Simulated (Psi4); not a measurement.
# PBE0/aug-cc-pVDZ run of H2OZn (SMILES [OH][ZnH])

Aim: the energy change on altering one bond length of H2OZn at PBE0/aug-cc-pVDZ, from 2 runs. Input form: a Python script.

Program for the calculation: Psi4 1.11.

## Step 1: The structure to begin with

H2OZn: 4 atoms, total charge 0, spin state singlet. SMILES: `[OH][ZnH]`. The shape is that of a PBE0-D4/def2-TZVP optimisation.

Bond lengths: O1–Zn2 1.774 Å, O1–H3 0.958 Å, Zn2–H4 1.514 Å. Angles: O1–Zn2–H4 176.0°, Zn2–O1–H3 117.8°.

## Step 2: A single-point energy at PBE0/aug-cc-pVDZ

The input, job.py:

```python
import psi4

psi4.set_memory(1600000000)
psi4.set_num_threads(1)
psi4.set_output_file('h2ozn.out', False)

molecule = psi4.geometry("""
0 1
O      0.72414305    -1.84493962     1.03179046
Zn     0.13757206     1.12117451    -0.41781845
H     -0.57674441    -3.09990673     0.94221745
H     -0.18009090     3.70991033    -1.59473988
units bohr
symmetry c1
no_reorient
no_com
""")

psi4.set_options({
    'basis': 'aug-cc-pVDZ',
    'puream': True,
    'e_convergence': 1e-09,
    'd_convergence': 1e-08,
    'scf_type': 'pk',
    'dft_radial_points': 99,
    'dft_spherical_points': 590,
})

e_tot, wfn = psi4.energy('pbe0', return_wfn=True)
psi4.oeprop(wfn, 'MAYER_INDICES', 'QUADRUPOLE', 'LOWDIN_CHARGES', title='PBE0')
print(f'pbe0 energy: {e_tot:.10f} Eh')
```

On the command line:

```
$ python job.py
```

h2ozn.out:

```text
Psi4 1.11 release

   => Loading Basis Set <=

    Name: AUG-CC-PVDZ
    Role: ORBITAL
    Keyword: BASIS

         ---------------------------------------------------------
                                   SCF
                              RKS Reference
                        1 Threads,   1525 MiB Core
         ---------------------------------------------------------

  ==> Geometry <==

    Molecular point group: c1
    Full point group: C1

    Geometry (in Bohr), charge = 0, multiplicity = 1:

       Center              X                  Y                   Z               Mass
    ------------   -----------------  -----------------  -----------------  -----------------
         O            0.724143050000    -1.844939620000     1.031790460000    15.994914619570
         ZN           0.137572060000     1.121174510000    -0.417818450000    63.929142010000
         H           -0.576744410000    -3.099906730000     0.942217450000     1.007825032230
         H           -0.180090900000     3.709910330000    -1.594739880000     1.007825032230

  Running in c1 symmetry.

  Rotational constants: A =      5.91995  B =      0.31715  C =      0.30106 [cm^-1]
  Rotational constants: A = 177475.77631  B =   9507.83608  C =   9025.58863 [MHz]
  Nuclear repulsion =   94.584574490738035

  Charge       = 0
  Multiplicity = 1
  Electrons    = 40
  Nalpha       = 20
  Nbeta        = 20

  ==> Algorithm <==

  SCF Algorithm Type is PK.
  DIIS enabled.
  MOM disabled.
  Fractional occupation disabled.
  Guess Type is SAD.
  Energy threshold   = 1.00e-09
  Density threshold  = 1.00e-08
  Integral threshold = 1.00e-12

  ==> Primary Basis <==

  Basis Set: AUG-CC-PVDZ
    Blend: AUG-CC-PVDZ
    Number of shells: 38
    Number of basis functions: 100
    Number of Cartesian functions: 112
    Spherical Harmonics?: true
    Max angular momentum: 3

  ==> DFT Potential <==

   => LibXC <=

    Version 7.1.2

[... 42 lines left out ...]
    Weights Tolerance      =       1.00E-15
[... 49 lines left out ...]
   @RKS iter SAD: -1852.35656360015560   -1.85236e+03   0.00000e+00
[... 1 line left out ...]
   @RKS iter   2: -1802.97380268917368    5.00217e+01   8.83902e-02 ADIIS/DIIS
[... 1 line left out ...]
   @RKS iter   4: -1855.50691540057824   -1.24350e+00   3.70379e-03 ADIIS/DIIS
[... 1 line left out ...]
   @RKS iter   6: -1855.55026172484008   -5.59187e-02   2.09842e-04 ADIIS/DIIS
[... 1 line left out ...]
   @RKS iter   8: -1855.55043438440634   -5.41205e-06   7.13984e-06 DIIS
[... 1 line left out ...]
   @RKS iter  10: -1855.55043451928213   -4.06499e-09   3.70688e-07 DIIS
[... 1 line left out ...]
   @RKS iter  12: -1855.55043451956271   -1.45519e-11   1.18127e-08 DIIS
[... 1 line left out ...]
  Energy and wave function converged.
[... 33 lines left out ...]
  @RKS Final Energy: -1855.55043451956340
[... 4 lines left out ...]
    One-Electron Energy =               -2776.1009913308462274
[... 1 line left out ...]
    DFT Exchange-Correlation Energy =     -60.5456288055963299
[... 1 line left out ...]
    VV10 Nonlocal Energy =                  0.0000000000000000
[... 15 lines left out ...]
 Dipole X            :         -9.6545978            9.1634709           -0.4911269
[... 1 line left out ...]
 Dipole Z            :          4.6638431           -4.9327522           -0.2689091
[... 2 lines left out ...]
 ------------------------------------------------------------------------------------

	total time  =         38 seconds =       0.63 minutes

Properties will be evaluated at   0.000000,   0.000000,   0.000000 [a0]

Properties computed using the PBE0 density matrix

 Multipole Moments:

 ------------------------------------------------------------------------------------
     Multipole            Electronic (a.u.)      Nuclear  (a.u.)        Total (a.u.)
 ------------------------------------------------------------------------------------

 L = 1.  Multiply by 2.5417464519 to convert [e a0] to [Debye]
 Dipole X            :         -9.6545978            9.1634709           -0.4911269
 Dipole Y            :        -19.3703556           19.4857219            0.1153663
 Dipole Z            :          4.6638431           -4.9327522           -0.2689091
 Magnitude           :                                                    0.5716880

 L = 2.  Multiply by 1.3450342976 to convert [e a0^2] to [Debye ang]
 Quadrupole XX       :        -20.0696477            5.1279143          -14.9417334
 Quadrupole XY       :          7.1314560           -4.9410002            2.1904557
 Quadrupole XZ       :         -4.7417480            3.9966863           -0.7450617
[... 5 lines of this table left out ...]
 Traceless ZZ        :         19.4618025          -19.6908061           -0.2290036

 ------------------------------------------------------------------------------------
  Lowdin Charges: (a.u.)
   Center  Symbol    Alpha    Beta     Spin     Total
       1     O     4.06648  4.06648  0.00000 -0.13296
       2    ZN    14.75167 14.75167  0.00000  0.49666
       3     H     0.59493  0.59493  0.00000 -0.18986
       4     H     0.58692  0.58692  0.00000 -0.17384

  Total alpha = 20.00000, Total beta = 20.00000, Total charge = -0.00000

  Mayer Bond Indices:

  Irrep: 1 Size: 4 x 4

                 1                   2                   3                   4

    1     0.00000000000000     0.70210382939273     1.09188449709917     0.01777844297779
    2     0.70210382939273     0.00000000000000     0.01356091302165     0.91752109434423
    3     1.09188449709917     0.01356091302165     0.00000000000000     0.00569238677240
    4     0.01777844297779     0.91752109434423     0.00569238677240     0.00000000000000

  Atomic Valences:

 #  #
 Irrep: 1
      1:    1.811766769469695
      2:    1.633185836758619
      3:    1.111137796893220
      4:    0.940991924094429
```

Standard output:

```text
pbe0 energy: -1855.5504345196 Eh
```

Run time: 39 s. Hardware: 1 thread of Intel Xeon 6975P-C (Granite Rapids), shared host; peak memory 1.7 GiB.

## Step 3: The distorted shape

The input, calc.py:

```python
import psi4

psi4.set_memory('1600 MB')
psi4.set_num_threads(1)
psi4.set_output_file('h2ozn.out', False)

mol = psi4.geometry("""
0 1
O
Zn 1 1.774383
H 1 1.7238 2 117.79224
H 2 1.514187 3 153.42043 1 -179.99625
symmetry c1
no_reorient
no_com
""")

options = {'basis': 'aug-cc-pVDZ', 'reference': 'rks', 'puream': True, 'e_convergence': 1e-09, 'd_convergence': 1e-08, 'scf_type': 'pk', 'dft_radial_points': 99, 'dft_spherical_points': 590}
psi4.set_options(options)

E, wfn = psi4.energy("pbe0", return_wfn=True)
print(f'total energy {E:.8f} hartree = {E * 27.211386:.5f} eV')
```

On the command line:

```
$ python calc.py
```

h2ozn.out:

```text
Psi4 1.11 release

   => Loading Basis Set <=

    Name: AUG-CC-PVDZ
    Role: ORBITAL
    Keyword: BASIS

         ---------------------------------------------------------
                                   SCF
                              RKS Reference
                        1 Threads,   1525 MiB Core
         ---------------------------------------------------------

  ==> Geometry <==

    Molecular point group: c1
    Full point group: C1

    Geometry (in Angstrom), charge = 0, multiplicity = 1:

       Center              X                  Y                   Z               Mass
    ------------   -----------------  -----------------  -----------------  -----------------
         O            0.000000545398    -0.017449187152    -1.414885255760    15.994914619570
         ZN           0.000000545398    -0.017449187152     0.359497744240    63.929142010000
         H            0.000000545398     1.507500369944    -2.218636018318     1.007825032230
         H           -0.000043797408    -0.123718684179     1.869951008331     1.007825032230

  Running in c1 symmetry.

  Rotational constants: A =      8.21871  B =      0.34371  C =      0.32991 [cm^-1]
  Rotational constants: A = 246390.65919  B =  10304.13087  C =   9890.50692 [MHz]
  Nuclear repulsion =   91.224114180121276

  Charge       = 0
  Multiplicity = 1
  Electrons    = 40
  Nalpha       = 20
  Nbeta        = 20

  ==> Algorithm <==

  SCF Algorithm Type is PK.
  DIIS enabled.
  MOM disabled.
  Fractional occupation disabled.
  Guess Type is SAD.
  Energy threshold   = 1.00e-09
  Density threshold  = 1.00e-08
  Integral threshold = 1.00e-12

  ==> Primary Basis <==

  Basis Set: AUG-CC-PVDZ
    Blend: AUG-CC-PVDZ
    Number of shells: 38
    Number of basis functions: 100
    Number of Cartesian functions: 112
    Spherical Harmonics?: true
    Max angular momentum: 3

  ==> DFT Potential <==

   => LibXC <=

    Version 7.1.2

[... 90 lines left out ...]
                        Total Energy        Delta E     RMS |[F,P]|
[... 2 lines left out ...]
   @RKS iter   1: -1852.64816468118170   -5.38601e-01   4.00538e-02 DIIS/ADIIS
[... 1 line left out ...]
   @RKS iter   3: -1854.05097431422132   -5.24075e+01   2.92677e-02 DIIS/ADIIS
[... 1 line left out ...]
   @RKS iter   5: -1855.14756855603605   -5.27901e-02   7.25447e-03 DIIS/ADIIS
[... 1 line left out ...]
   @RKS iter   7: -1855.40194189126578   -9.40200e-03   3.01556e-04 DIIS/ADIIS
[... 1 line left out ...]
   @RKS iter   9: -1855.40247480911626   -2.70701e-05   1.42986e-05 DIIS
[... 1 line left out ...]
   @RKS iter  11: -1855.40247588486636   -1.44348e-08   3.98497e-07 DIIS
[... 1 line left out ...]
   @RKS iter  13: -1855.40247588627881   -1.24146e-10   3.76486e-08 DIIS
[... 1 line left out ...]
  Energy and wave function converged.
[... 1 line left out ...]
  ==> Post-Iterations <==

   Electrons on quadrature grid:
      Ntotal   =   39.9999999011 ; deviation = -9.888e-08

    Orbital Energies [Eh]
    ---------------------

    Doubly Occupied:

       1A   -347.609978     2A    -42.353733     3A    -37.294887
       4A    -37.294098     5A    -37.291383     6A    -19.233709
       7A     -4.900308     8A     -3.277007     9A     -3.275360
      10A     -3.270510    11A     -0.917505    12A     -0.540565
      13A     -0.532246    14A     -0.531895    15A     -0.530865
      16A     -0.530108    17A     -0.368498    18A     -0.343018
      19A     -0.313741    20A     -0.295265

    Virtual:

      21A     -0.125069    22A     -0.014124    23A     -0.008901
      24A      0.003671    25A      0.016640    26A      0.035750
      27A      0.045824    28A      0.046892    29A      0.074587
[... 23 lines of this table left out ...]
      99A      6.854567   100A      7.224806

    Final Occupation by Irrep:
              A
    DOCC [    20 ]
    NA   [    20 ]
    NB   [    20 ]

  @RKS Final Energy: -1855.40247588628790

   => Energetics <=

    Nuclear Repulsion Energy =             91.2241141801212763
    One-Electron Energy =               -2769.4846435763492991
    Two-Electron Energy =                 883.2519984864143225
    DFT Exchange-Correlation Energy =     -60.3939449764746357
    Empirical Dispersion Energy =           0.0000000000000000
    VV10 Nonlocal Energy =                  0.0000000000000000
    Total Energy =                      -1855.4024758862881299

Computation Completed

Properties will be evaluated at   0.000000,   0.000000,   0.000000 [a0]

Properties computed using the SCF density matrix

 Multipole Moments:

 ------------------------------------------------------------------------------------
     Multipole            Electronic (a.u.)      Nuclear  (a.u.)        Total (a.u.)
 ------------------------------------------------------------------------------------

 L = 1.  Multiply by 2.5417464519 to convert [e a0] to [Debye]
 Dipole X            :          0.0000634           -0.0000426            0.0000208
 Dipole Y            :         -0.7920369            1.3619494            0.5699125
 Dipole Z            :          1.8881370           -1.6683159            0.2198212
 Magnitude           :                                                    0.6108368

 ------------------------------------------------------------------------------------

	total time  =         39 seconds =       0.65 minutes
```

On the terminal:

```text
total energy -1855.40247589 hartree = -50488.07296 eV
```

Run time: 41 s. Hardware: 1 thread of Intel Xeon 6975P-C (Granite Rapids), shared host; peak memory 1.7 GiB.

## Step 4: What came out

Level: PBE0/aug-cc-pVDZ.

| quantity | value |
| --- | --- |
| first shape: total energy | -1855.55043 Eh |
| first shape: dipole moment | 1.45 D |
| first shape: HOMO energy | -8.27 eV |
| first shape: LUMO energy | -0.64 eV |
| first shape: HOMO–LUMO gap | 7.63 eV |
| distorted shape: total energy | -1855.40248 Eh |
| distorted shape: dipole moment | 1.55 D |
| distorted shape: HOMO energy | -8.03 eV |
| distorted shape: LUMO energy | -3.40 eV |
| distorted shape: HOMO–LUMO gap | 4.63 eV |
| energy change with the O1–H3 bond stretched from 0.958 to 1.724 Å | 4.026 eV |

What this shows: One bond (distorted shape) is far stretched, which a spin-restricted single reference describes badly; a broken-symmetry solution may lie lower. With the O1–H3 bond stretched from 0.958 to 1.724 Å the energy rises by 4.03 eV (388 kJ/mol). The first shape isn't relaxed at this level, so the change isn't measured from a minimum. A restricted reference can't describe the breaking bond well at this length.
